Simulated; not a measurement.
# K4Cl3: one candidate of a structure search

Where does this trial cell of K4Cl3 go when cell and atoms are let free?

Computed with an electronic-structure code (DFT PBE, scalar-relativistic, plane waves, PAW, unless a step's input says otherwise).

## 1. The system as given

Symmetry: P4/mmm, No. 123, tetragonal system. Conventional cell: a = 5.166 Å, b = 5.166 Å, c = 9.825 Å, α = 90.00°, β = 90.00°, γ = 90.00°. K (site symmetry 2mm) is surrounded by 1 Cl at 1.96 Å. Around Cl (site symmetry mmm) lie 2 K at 1.96 Å. Cl (site symmetry 4/mmm) has 4 Cl at 2.58 Å in its first shell of neighbours.

Structure file:

```cif
data_structure
_symmetry_space_group_name_H-M 'P 1'
_symmetry_Int_Tables_number 1
_cell_length_a 5.1655
_cell_length_b 5.1655
_cell_length_c 9.8252
_cell_angle_alpha 90.000
_cell_angle_beta 90.000
_cell_angle_gamma 90.000
_cell_volume 262.16
loop_
_atom_site_label
_atom_site_type_symbol
_atom_site_fract_x
_atom_site_fract_y
_atom_site_fract_z
_atom_site_occupancy
K1 K 0.00000 0.50000 0.80022 1
K2 K 0.50000 0.00000 0.80022 1
K3 K 0.00000 0.50000 0.19978 1
K4 K 0.50000 0.00000 0.19978 1
Cl1 Cl 0.50000 0.00000 0.00000 1
Cl2 Cl 0.00000 0.50000 0.00000 1
Cl3 Cl 0.50000 0.50000 0.00000 1
```

The cell is invented: random cell by space group and Wyckoff sites (P4/mmm, No. 123). Its size is a rough estimate.

## 2. A first look at the guess

input.yaml

```yaml
crystal:
  lattice:
    - [5.16552895, 0.0, 0.0]
    - [0.0, 5.16552895, 0.0]
    - [0.0, 0.0, 9.82520062]
  atoms:
    - { symbol: K, position: [0.0, 0.5, 0.80021976] }
    - { symbol: K, position: [0.5, 0.0, 0.80021976] }
    - { symbol: K, position: [0.0, 0.5, 0.19978024] }
    - { symbol: K, position: [0.5, 0.0, 0.19978024] }
    - { symbol: Cl, position: [0.5, 0.0, 0.0] }
    - { symbol: Cl, position: [0.0, 0.5, 0.0] }
    - { symbol: Cl, position: [0.5, 0.5, 0.0] }
basis:
  ecutwfc: 420
kpoints:
  mp_grid: { grid: [4, 4, 2] }
hamiltonian:
  xc: pbe
scf:
  occupations: { method: gaussian, width: 0.1 }
  lower_state_search: "off"
output:
  forces: true
  stress: true
  eigenvalues: true
```

Run with:

```bash
$ dft run input.yaml --threads 1 --pin off --max-ram 2560MiB --backend cpu --events-out ev --progress --plain --runs-dir out
```

Output, shortened:

```text
Warning: RAYON_NUM_THREADS=1 ignored (pool sized by the plan → 1); use --threads N
[...]
Pseudopotentials: kind: paw
Pseudopotential: K, paw, valence charge 9, recommended cutoff 420 eV (normal), K.paw
Pseudopotential: Cl, paw, valence charge 7, recommended cutoff 420 eV (normal), Cl.paw
Functional definition: PBE
[...]
Crystal: 7 atoms, lattice volume = 262.163 Å³
Basis set: ecut = 420 eV, 5153 PW (Γ), exchange–correlation on 72×72×144 points (8 copies of the dense FFT grid, shifted against one another)
Bands: 36, of which v1, the nominal top of the filled ones, is band 29 counted from 1 (28 counted from 0)
Symmetry: 16 space group operations
Space group: P4/mmm (ITA 123), of the structure as read, at distance tolerance 6.4e-5 Å
[...]
Free energy (F): -9377.745506 eV
[...]
E sigma→0 (E₀):  -9377.729370 eV
Entropy (-TS):   -0.032272 eV (-4.610 meV/atom)
Fermi energy:    4.193199 eV
[...]
--- Forces (eV/Å), atoms counted from 1 ---
  atom   1  K      0.00000000     0.00000000   -14.07012658
  atom   2  K      0.00000000     0.00000000   -14.07012658
  atom   3  K      0.00000000     0.00000000    14.07012658
  atom   4  K      0.00000000     0.00000000    14.07012658
  atom   5  Cl     0.00000000     0.00000000     0.00000000
  atom   6  Cl     0.00000000     0.00000000     0.00000000
  atom   7  Cl     0.00000000     0.00000000     0.00000000
[...]
--- Stress (GPa, compression-positive) ---
       11.048134       0.000000       0.000000
        0.000000      11.048134       0.000000
        0.000000       0.000000      66.621881
  P = ⅓ Tr σ = 29.5727 GPa (295.727 kbar)
--- Band table (eV; the first three rows and the last of 12) ---
[...]
```

Run time: 8.1 s. Hardware: 1 thread of Intel Xeon Platinum 8259CL at 2.50GHz (Skylake/Cascade Lake), shared host; peak memory 0.52 GiB.

From the probe: pressure 29.6 GPa, largest force 14.07 eV/Å, gap on this mesh none (metal). A guess like this is first relaxed loosely on the coarse mesh.

(Continued in part 2 of 4.)
